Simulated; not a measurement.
# AlOs3: one candidate structure, part 2 of 3

Aim: relax AlOs3 from this start, BiF3 (D0_3) type (Fm-3m, No. 225), and see where it ends.

DFT PBE, scalar-relativistic, plane waves, PAW. The steps go on from the part before.

## 4. Relaxing cell and atoms

File input.yaml:

```yaml
crystal:
  lattice:
    - [0.0, 3.0629526265, 3.0629526265]
    - [3.0629526265, 0.0, 3.0629526265]
    - [3.0629526265, 3.0629526265, 0.0]
  atoms:
    - { symbol: Al, position: [0.0, 0.0, 0.0] }
    - { symbol: Os, position: [0.5, 0.5, 0.5] }
    - { symbol: Os, position: [0.25, 0.25, 0.25] }
    - { symbol: Os, position: [0.75, 0.75, 0.75] }
basis:
  ecutwfc: 420
kpoints:
  mp_grid: { grid: [14, 14, 14] }
hamiltonian:
  xc: pbe
scf:
  occupations: { method: gaussian, width: 0.1 }
output:
  forces: true
  stress: true
  eigenvalues: true
relax:
  adjacent_minimum: "off"
  f_tol: 0.01
  max_steps: 80
  cell: { stress_tol: 0.05 }
```

Run with:

```bash
> dft run input.yaml --threads 1 --pin off --max-ram 2560MiB --backend cpu --events-out ev --progress --plain --runs-dir out
```

The log of the run:

```text
Warning: RAYON_NUM_THREADS=1 ignored (pool sized by the plan → 1); use --threads N
Engine: dft, aarch64-unknown-linux-gnu
Pseudopotentials: kind: paw
Pseudopotential: Al, paw, valence charge 3, recommended cutoff 420 eV (normal), Al.paw
Pseudopotential: Os, paw, valence charge 16, recommended cutoff 420 eV (normal), Os.paw
Functional definition: PBE
  parameter kappa = 0.804
  parameter beta = 0.06672455060314922
  exchange = pbe_x(kappa = kappa, mu = beta*pi^2/3)
  correlation = pbe_c(beta = beta)
Crystal: 4 atoms, lattice volume = 57.471 Å³
Basis set: ecut = 420 eV, 1139 PW (Γ), exchange–correlation on 60×60×60 points (8 copies of the dense FFT grid, shifted against one another)
Bands: 31, of which v1, the nominal top of the filled ones, is band 26 counted from 1 (25 counted from 0)
Symmetry: 48 space group operations
Space group: Fm-3m (ITA 225), of the structure as read, at distance tolerance 3.9e-5 Å
k-points: 104 of 2744
Non-local potential: Al, projectors of the file, l = 0: 2, l = 1: 2, l = 2: 1
Non-local potential: Os, projectors of the file, l = 0: 3, l = 1: 2, l = 2: 2, l = 3: 1
PAW form: soft (Blöchl's): semilocal exchange-correlation on the pseudo side does not see the compensation charge
PAW one-centre angular grid: Al, 110 points (default); XC on 64 Gauss nodes
PAW one-centre angular grid: Os, 590 points (default); XC on 64 Gauss nodes
Initial density: superposition of atomic densities (neutral atoms: chi_scale 0, normalization atom), corrected by the library's trained network
Initial wavefunctions: pseudopotential atomic-orbital guess
Functional: x = pbe(κ = 0.804, μ = 0.2195149727645171), c = pbe(β = 0.06672455060314922)
SCF iter   1: F=—  HF=-34690.196001 eV  |F-HF|=—  |Δ(HF+E_count)|=         —  Δρ=5.81e-3  dr2=5.34e-3  ethr=1.77e-3  ⟨swp⟩=5.3  Hψ=11528  notcnv=0
preconditioner: auto → Kerker (q_TF=auto, 2.675 Å⁻¹)  [metal: Δε(μ)=0.004 eV  Ē_g=5.766 eV  σ=0.100 eV  W_gap=0.02  n_scr=14 (ndim 8)  ℏωp=25.5 eV  f_vac=0.000  D(μ)=4.52/eV (n_scr^D=58)]
SCF iter   2: F=—  HF=-34690.197890 eV  |F-HF|=—  |Δ(HF+E_count)|=   1.89e-3  Δρ=3.23e-3  dr2=1.82e-3  ethr=1.05e-5  ⟨swp⟩=2.0  Hψ=4936  notcnv=0
SCF iter   3: F=—  HF=-34690.198325 eV  |F-HF|=—  |Δ(HF+E_count)|=   4.36e-4  Δρ=2.64e-4  dr2=3.58e-5  ethr=3.57e-6  ⟨swp⟩=1.3  Hψ=3536  notcnv=0
SCF iter   4: F=—  HF=-34690.198363 eV  |F-HF|=—  |Δ(HF+E_count)|=   3.74e-5  Δρ=7.85e-5  dr2=3.11e-6  ethr=7.03e-8  ⟨swp⟩=2.0  Hψ=4515  notcnv=0
SCF iter   5: F=—  HF=-34690.198362 eV  |F-HF|=—  |Δ(HF+E_count)|=   1.01e-6  Δρ=1.83e-5  dr2=1.52e-7  ethr=6.11e-9  ⟨swp⟩=2.2  Hψ=3966  notcnv=0
SCF iter   6: F=-34690.198362 eV  HF=-34690.198362 eV  |F-HF|=5.60e-9  |Δ(HF+E_count)|=   5.24e-8  Δρ=4.35e-6  dr2=9.60e-9  ethr=1.96e-10  ⟨swp⟩=5.1  Hψ=10175  notcnv=0
SCF 1 converged in 6 iterations: F = -34690.198362 eV  dr2 = 9.60e-9
relax step   1: F+E_penalty+E_count = -34690.19836178 eV  Δ(F+E_penalty+E_count) = +0.000e0 eV  max|allowed force component| = 1.619e-17 eV/Å  Δτ_max = 0.0000 Å  P = -0.051 GPa  Ω = 57.471 Å³  (6 SCF iters, dr2 threshold 1.00e-7 eV, accepted)
Crystal: 4 atoms, lattice volume = 57.447 Å³
Initial density: handed on by an earlier stage of this run
Initial wavefunctions: those handed on with the density
iter 1 solved again at ethr=5.22e-10 eV; its pass at ethr=3.10e-3 eV (dr2=2.66e-7 eV) is discarded
SCF iter   1: F=—  HF=-34690.198326 eV  |F-HF|=—  |Δ(HF+E_count)|=         —  Δρ=2.32e-5  dr2=2.65e-7  ethr=5.22e-10  ⟨swp⟩=2.0  Hψ=14056  notcnv=0
preconditioner: auto → Kerker (q_TF=auto, 2.675 Å⁻¹)  [metal: Δε(μ)=0.008 eV  Ē_g=5.766 eV  σ=0.100 eV  W_gap=0.05  n_scr=14 (ndim 8)  ℏωp=25.5 eV  f_vac=0.000  D(μ)=4.51/eV (n_scr^D=58)]
SCF iter   2: F=—  HF=-34690.198372 eV  |F-HF|=—  |Δ(HF+E_count)|=   4.66e-5  Δρ=1.33e-5  dr2=7.87e-8  ethr=5.21e-10  ⟨swp⟩=2.0  Hψ=4375  notcnv=0
iter 3 did not close the SCF: its close was put off for the readings that it lacked (scf_convergence_deferred on its scf_iter line)
SCF iter   3: F=-34690.198372 eV  HF=-34690.198372 eV  |F-HF|=6.62e-10  |Δ(HF+E_count)|=   1.83e-8  Δρ=2.11e-6  dr2=1.78e-9  ethr=1.54e-10  ⟨swp⟩=2.0  Hψ=4433  notcnv=0
iter 4 did not close the SCF: its close was put off for the readings that it lacked (scf_convergence_deferred on its scf_iter line)
SCF iter   4: F=-34690.198372 eV  HF=-34690.198372 eV  |F-HF|=2.18e-11  |Δ(HF+E_count)|=  5.17e-10  Δρ=3.74e-7  dr2=6.73e-11  ethr=3.50e-12  ⟨swp⟩=1.8  Hψ=3425  notcnv=0
iter 5 did not close the SCF: its close was put off for the readings that it lacked (scf_convergence_deferred on its scf_iter line)
SCF iter   5: F=-34690.198372 eV  HF=-34690.198372 eV  |F-HF|=7.28e-12  |Δ(HF+E_count)|=  2.18e-11  Δρ=6.13e-8  dr2=2.14e-12  ethr=1.00e-12  ⟨swp⟩=1.0  Hψ=3224  notcnv=0
SCF iter   6: F=-34690.198372 eV  HF=-34690.198372 eV  |F-HF|=0.00e0  |Δ(HF+E_count)|=  7.28e-12  Δρ=1.35e-8  dr2=1.34e-13  ethr=1.00e-12  ⟨swp⟩=1.0  Hψ=6864  notcnv=0
SCF 2 converged in 6 iterations: F = -34690.198372 eV  dr2 = 1.34e-13
relax step   2: F+E_penalty+E_count = -34690.19837214 eV  Δ(F+E_penalty+E_count) = -1.036e-5 eV  max|allowed force component| = 5.551e-17 eV/Å  Δτ_max = 0.0000 Å  P = +0.073 GPa  Ω = 57.447 Å³  energy of the carried Pulay correction = +1.201e-5 eV  (6 SCF iters, dr2 threshold 6.62e-9 eV, rejected (line search))
Crystal: 4 atoms, lattice volume = 57.461 Å³
iter 1 solved again at ethr=1.37e-10 eV; its pass at ethr=3.10e-3 eV (dr2=6.99e-8 eV) is discarded
SCF iter   1: F=—  HF=-34690.198322 eV  |F-HF|=—  |Δ(HF+E_count)|=         —  Δρ=1.24e-5  dr2=6.87e-8  ethr=1.37e-10  ⟨swp⟩=2.0  Hψ=14056  notcnv=0
preconditioner: auto → Kerker (q_TF=auto, 2.675 Å⁻¹)  [metal: Δε(μ)=0.008 eV  Ē_g=5.764 eV  σ=0.100 eV  W_gap=0.05  n_scr=14 (ndim 8)  ℏωp=25.5 eV  f_vac=0.000  D(μ)=4.52/eV (n_scr^D=58)]
SCF iter   2: F=—  HF=-34690.198368 eV  |F-HF|=—  |Δ(HF+E_count)|=   4.66e-5  Δρ=7.04e-6  dr2=2.11e-8  ethr=1.35e-10  ⟨swp⟩=2.0  Hψ=4560  notcnv=0
SCF iter   3: F=—  HF=-34690.198368 eV  |F-HF|=—  |Δ(HF+E_count)|=   4.56e-9  Δρ=8.88e-7  dr2=2.98e-10  ethr=4.13e-11  ⟨swp⟩=2.0  Hψ=4587  notcnv=0
iter 4 did not close the SCF: its close was put off for the readings that it lacked (scf_convergence_deferred on its scf_iter line)
SCF iter   4: F=-34690.198368 eV  HF=-34690.198368 eV  |F-HF|=0.00e0  |Δ(HF+E_count)|=  8.00e-11  Δρ=2.31e-7  dr2=2.48e-11  ethr=1.00e-12  ⟨swp⟩=2.1  Hψ=4002  notcnv=0
iter 5 did not close the SCF: its close was put off for the readings that it lacked (scf_convergence_deferred on its scf_iter line)
SCF iter   5: F=-34690.198368 eV  HF=-34690.198368 eV  |F-HF|=1.46e-11  |Δ(HF+E_count)|=    0.00e0  Δρ=5.29e-8  dr2=1.05e-12  ethr=1.00e-12  ⟨swp⟩=1.0  Hψ=3224  notcnv=0
iter 6 did not close the SCF: its close was put off for the readings that it lacked (scf_convergence_deferred on its scf_iter line)
SCF iter   6: F=-34690.198368 eV  HF=-34690.198368 eV  |F-HF|=0.00e0  |Δ(HF+E_count)|=  7.28e-12  Δρ=8.38e-9  dr2=2.81e-14  ethr=1.00e-12  ⟨swp⟩=1.0  Hψ=3224  notcnv=0
iter 7 did not close the SCF: its close was put off for the readings that it lacked (scf_convergence_deferred on its scf_iter line)
SCF iter   7: F=-34690.198368 eV  HF=-34690.198368 eV  |F-HF|=7.28e-12  |Δ(HF+E_count)|=  1.46e-11  Δρ=1.41e-9  dr2=1.50e-15  ethr=1.00e-12  ⟨swp⟩=1.0  Hψ=3224  notcnv=0
SCF iter   8: F=-34690.198368 eV  HF=-34690.198368 eV  |F-HF|=1.46e-11  |Δ(HF+E_count)|=  7.28e-12  Δρ=3.45e-10  dr2=7.81e-17  ethr=1.00e-12  ⟨swp⟩=1.0  Hψ=6864  notcnv=0
SCF 3 converged in 8 iterations: F = -34690.198368 eV  dr2 = 7.81e-17
relax step   3: F+E_penalty+E_count = -34690.19836837 eV  Δ(F+E_penalty+E_count) = -6.590e-6 eV  max|allowed force component| = 8.789e-17 eV/Å  Δτ_max = 0.0000 Å  P = -0.000 GPa  Ω = 57.461 Å³  energy of the carried Pulay correction = +4.957e-6 eV  (8 SCF iters, accepted)
Initial wavefunctions: pseudopotential atomic-orbital guess (no wavefunctions were taken with the density)
iter 1 solved again at ethr=3.18e-8 eV; its pass at ethr=3.10e-3 eV (dr2=1.62e-5 eV) is discarded
SCF iter   1: F=—  HF=-34690.198315 eV  |F-HF|=—  |Δ(HF+E_count)|=         —  Δρ=9.33e-7  dr2=2.02e-10  ethr=3.18e-8  ⟨swp⟩=3.0  Hψ=19674  notcnv=0
eigensolver tolerance schedule: the retry pair's looser diagonalisation over-reported the residual by 80256.25 of it (diagonalisation noise at 4.68 of the residual, at the tolerance the schedule requests for it); recorded, not acted on — ethr = c·dr2/N_el stays at c = 1.0e-1
SCF iter   2: F=—  HF=-34690.198361 eV  |F-HF|=—  |Δ(HF+E_count)|=   4.64e-5  Δρ=4.12e-7  dr2=3.81e-11  ethr=1.00e-12  ⟨swp⟩=3.1  Hψ=7438  notcnv=0
iter 3 did not close the SCF: its close was put off for the readings that it lacked (scf_convergence_deferred on its scf_iter line)
SCF iter   3: F=-34690.198361 eV  HF=-34690.198361 eV  |F-HF|=0.00e0  |Δ(HF+E_count)|=  7.28e-12  Δρ=2.85e-7  dr2=1.75e-11  ethr=1.00e-12  ⟨swp⟩=1.0  Hψ=3224  notcnv=0
iter 4 did not close the SCF: its close was put off for the readings that it lacked (scf_convergence_deferred on its scf_iter line)
SCF iter   4: F=-34690.198361 eV  HF=-34690.198361 eV  |F-HF|=1.46e-11  |Δ(HF+E_count)|=  7.28e-12  Δρ=3.26e-8  dr2=4.76e-13  ethr=1.00e-12  ⟨swp⟩=1.0  Hψ=3224  notcnv=0
iter 5 did not close the SCF: its close was put off for the readings that it lacked (scf_convergence_deferred on its scf_iter line)
SCF iter   5: F=-34690.198361 eV  HF=-34690.198361 eV  |F-HF|=1.46e-11  |Δ(HF+E_count)|=    0.00e0  Δρ=1.36e-8  dr2=1.23e-13  ethr=1.00e-12  ⟨swp⟩=1.0  Hψ=3224  notcnv=0
iter 6 did not close the SCF: its close was put off for the readings that it lacked (scf_convergence_deferred on its scf_iter line)
SCF iter   6: F=-34690.198361 eV  HF=-34690.198361 eV  |F-HF|=7.28e-12  |Δ(HF+E_count)|=  7.28e-12  Δρ=7.91e-9  dr2=2.91e-14  ethr=1.00e-12  ⟨swp⟩=1.0  Hψ=3224  notcnv=0
SCF iter   7: F=-34690.198361 eV  HF=-34690.198361 eV  |F-HF|=7.28e-12  |Δ(HF+E_count)|=  2.18e-11  Δρ=3.32e-9  dr2=5.03e-15  ethr=1.00e-12  ⟨swp⟩=1.0  Hψ=6864  notcnv=0
SCF 4 converged in 7 iterations: F = -34690.198361 eV  dr2 = 5.03e-15
relax step   4: F+E_penalty+E_count = -34690.19836127 eV  Δ(F+E_penalty+E_count) = +7.101e-6 eV  max|allowed force component| = 1.041e-16 eV/Å  Δτ_max = 0.0000 Å  P = +0.000 GPa  Ω = 57.461 Å³  stress off target by 4.04e-5 GPa  SCF on the basis re-selected at this cell (its energy is not comparable with the rows above)  (7 SCF iters)
basis re-selected at this cell: Δ(F+E_penalty+E_count) = +7.101e-6 eV, ΔP = +0.000 GPa vs the last step (what re-selecting the basis moved, of the pressure what is left beyond the Pulay correction that the steps carried, after the strain that the cell walked since its last selection, with what the two solves' SCF thresholds leave and, on support functions, any second-order correction that the steps lacked; it is no measure of the basis error at this ecutwfc). This SCF's stress stands 4.04e-5 GPa from its target on what of the cell is left free (relax.cell.stress_tol is 5.00e-2 GPa) and its largest allowed force component is 1.04e-16 eV/Å (relax.f_tol is 1.00e-2 eV/Å): within both
SCF converged after 7 iterations
Free energy (F): -34690.198361 eV
Harris-Foulkes:  -34690.198361 eV  (|F-HF|=7.28e-12)
Internal energy: -34690.175786 eV  (E = F + TS)
E sigma→0 (E₀):  -34690.187074 eV
Entropy (-TS):   -0.022575 eV (-5.644 meV/atom)
Fermi energy:    21.424334 eV
--- Per-component energies (eV) ---
  E_band       = -365.971261
  E_kinetic    = 1714.357885
  E_local      = -3335.562474  (includes V_loc(G=0)·N_el)
  E_nonlocal   = 3.908817
  E_hartree    = 1383.121158
  E_xc         = -840.628871
  E_vxc        = -882.032150  (∫ρ·V_xc dr)
  E_paw        = -27503.238098  (= ΣΔE_a)
  E_vpaw       = -632.885449  (= ΣTr[D̂ρ^β])
  E_aug_tail   = -0.000204  (compensation charges beyond the density's cutoff)
  E_ewald      = -6112.133999
  E_smearing   = -0.022575  (= −TS)
  E_closure    = 0.000000  (closes the sum)
  Σ components = -34690.198361   (vs F -34690.198361, Δ=0.00e0)
--- Forces (eV/Å), atoms counted from 1 ---
  atom   1  Al    -0.00000000    -0.00000000    -0.00000000
  atom   2  Os     0.00000000    -0.00000000    -0.00000000
  atom   3  Os    -0.00000000    -0.00000000    -0.00000000
  atom   4  Os     0.00000000     0.00000000     0.00000000
  max |Σ_I F_I| component: 3.70e-17 eV/Å
--- Stress (GPa, compression-positive) ---
        0.000040       0.000000      -0.000000
        0.000000       0.000040       0.000000
       -0.000000       0.000000       0.000040
  P = ⅓ Tr σ = 0.0000 GPa (0.000 kbar)
--- Band table (eV; the first three rows and the last of 104) ---
  k-point 0: bands = ["-65.2095", "-65.0626", "-65.0514", "-24.8195", "-24.8195", "-24.8195", "-24.6008", "-24.6008", "-24.6008", "-24.2823", "-24.2823", "-24.2823", "10.1413", "15.1535", "15.1535", "16.0337", "16.0337", "16.0337", "17.4469", "17.4469", "17.4469", "21.0540", "21.0540", "21.0540", "21.6897", "21.6897", "22.2411", "22.2411", "24.1822", "26.7757", "26.7757"]
  k-point 1: bands = ["-65.2086", "-65.0629", "-65.0521", "-24.8255", "-24.8243", "-24.8243", "-24.5963", "-24.5963", "-24.5878", "-24.2897", "-24.2819", "-24.2819", "10.2245", "15.1637", "15.1637", "15.9420", "16.0930", "16.0930", "17.4388", "17.4388", "17.4623", "20.8331", "20.9284", "20.9284", "21.6638", "21.6638", "22.2713", "22.2713", "24.3371", "26.7332", "26.8218"]
  k-point 2: bands = ["-65.2059", "-65.0635", "-65.0541", "-24.8373", "-24.8368", "-24.8368", "-24.5847", "-24.5847", "-24.5566", "-24.3102", "-24.2809", "-24.2809", "10.4702", "15.2039", "15.2039", "15.7369", "16.2478", "16.2478", "17.4073", "17.4249", "17.4249", "20.3501", "20.6036", "20.6036", "21.6092", "21.6092", "22.3007", "22.3007", "24.7629", "25.9710", "26.9521"]
  k-point 103: bands = ["-65.1807", "-65.0722", "-65.0709", "-24.9836", "-24.8766", "-24.8088", "-24.6246", "-24.4480", "-24.4443", "-24.3453", "-24.3109", "-24.2711", "13.6182", "14.4669", "14.5848", "15.3661", "16.9815", "17.1028", "17.2415", "17.8810", "17.9959", "18.3188", "19.7408", "19.7899", "20.6546", "21.1933", "21.2089", "21.4537", "22.6555", "22.6809", "23.2095"]
--- Relaxed structure (3 steps of the walk, 2 accepted, 1 SCFs on fresh bases) ---
  F+E_penalty+E_count = -34690.19836127 eV   max|allowed force component| = 1.041e-16 eV/Å   (the final SCF, on the basis selected at the relaxed cell)
  cell:  # Å, volume = 57.4612 Å³
    - [6.369215041119489e-35, 3.062772763977806, 3.062772763977806]
    - [3.062772763977806, 1.2738430082238976e-35, 3.062772763977806]
    - [3.062772763977806, 3.062772763977806, 0.0]
  atoms:
    - { symbol: Al, position: [2.0237902113489297e-36, -2.8885703522287508e-36, 1.414862183155447e-36] }
    - { symbol: Os, position: [0.5, 0.5, 0.5] }
    - { symbol: Os, position: [0.25, 0.25, 0.25] }
    - { symbol: Os, position: [0.75, 0.75, 0.75] }
```

Run time: 28 s. Hardware: 1 thread of Arm Neoverse V2, shared host; peak memory 0.42 GiB.

The steps of the relaxation:

```
step  E - E(step 1) (eV/cell)  largest force component (eV/Å)  pressure (GPa)  volume (Å³)
   1                   0.0000                          0.0000           -0.05        57.47
   2                   0.0000                          0.0000            0.07        57.45
   3                   0.0000                          0.0000            0.00        57.46
   4                   0.0000                          0.0000            0.00        57.46
```

Step 1 is the start. Step 4 repeats the geometry before it on a plane-wave basis chosen anew for that cell, so its energy need not be comparable with the rows above. Step 2 was tried and not accepted.

Lengths and angles in the start's conventional setting:

|  | before | after | change |
| --- | --- | --- | --- |
| a (Å) | 6.126 | 6.126 | 0.0 % |
| b (Å) | 6.126 | 6.126 | 0.0 % |
| c (Å) | 6.126 | 6.126 | 0.0 % |
| volume (Å³/atom) | 14.37 | 14.37 | 0.0 % |
| shortest distance (Å) | 2.653 | 2.652 | 0.0 % |
| space group (0.01 Å) | Fm-3m | Fm-3m | same |

The run keeps the 48 symmetry operations of the start, so it could not have lowered the symmetry.

## 5. Stability test: the unmoved cell on a coarse mesh

File input.yaml:

```yaml
crystal:
  lattice:
    - [0.0, -3.062772764, -3.062772764]
    - [-3.062772764, 0.0, -3.062772764]
    - [3.062772764, 3.062772764, -6.125545528]
  atoms:
    - { symbol: Al, position: [1.0, 1.0, 0.0] }
    - { symbol: Al, position: [0.5, 0.5, 0.5] }
    - { symbol: Os, position: [0.25, 0.25, 0.25] }
    - { symbol: Os, position: [0.75, 0.75, 0.75] }
    - { symbol: Os, position: [0.625, 0.625, 0.125] }
    - { symbol: Os, position: [0.125, 0.125, 0.625] }
    - { symbol: Os, position: [0.875, 0.875, 0.375] }
    - { symbol: Os, position: [0.375, 0.375, 0.875] }
basis:
  ecutwfc: 420
kpoints:
  mp_grid: { grid: [6, 6, 6] }
hamiltonian:
  xc: pbe
scf:
  occupations: { method: gaussian, width: 0.1 }
output:
  forces: true
  stress: true
  eigenvalues: true
```

Run with:

```bash
> dft run input.yaml --threads 1 --pin off --max-ram 2560MiB --backend cpu --events-out ev --progress --plain --runs-dir out
```

The log of the run, cut to the lines that bear on the results:

```text
[...]
SCF converged after 6 iterations
Free energy (F): -69380.397831 eV
[...]
E sigma→0 (E₀):  -69380.375777 eV
Entropy (-TS):   -0.044107 eV (-5.513 meV/atom)
Fermi energy:    21.426292 eV
[...]
--- Forces (eV/Å), atoms counted from 1 ---
  atom   1  Al     0.00000000     0.00000000     0.00000000
  atom   2  Al     0.00000000    -0.00000000     0.00000000
  atom   3  Os     0.00000000     0.00000000     0.00000000
[...]
  atom   5  Os    -0.01513376    -0.01513376     0.01513376
  atom   6  Os    -0.01513376    -0.01513376     0.01513376
  atom   7  Os     0.01513376     0.01513376    -0.01513376
  atom   8  Os     0.01513376     0.01513376    -0.01513376
[...]
--- Stress (GPa, compression-positive) ---
        0.019932      -0.023129       0.023129
       -0.023129       0.019932       0.023129
        0.023129       0.023129       0.019932
  P = ⅓ Tr σ = 0.0199 GPa (0.199 kbar)
--- Band table (eV; the first three rows and the last of 32) ---
[...]
```

Wall time 8.8 s (1 thread of Arm Neoverse V2, shared host); peak memory 0.44 GiB.

The cell is 2 times the relaxed one, so that distortions of longer period can show.

(Part 2 of 3 ends here.)
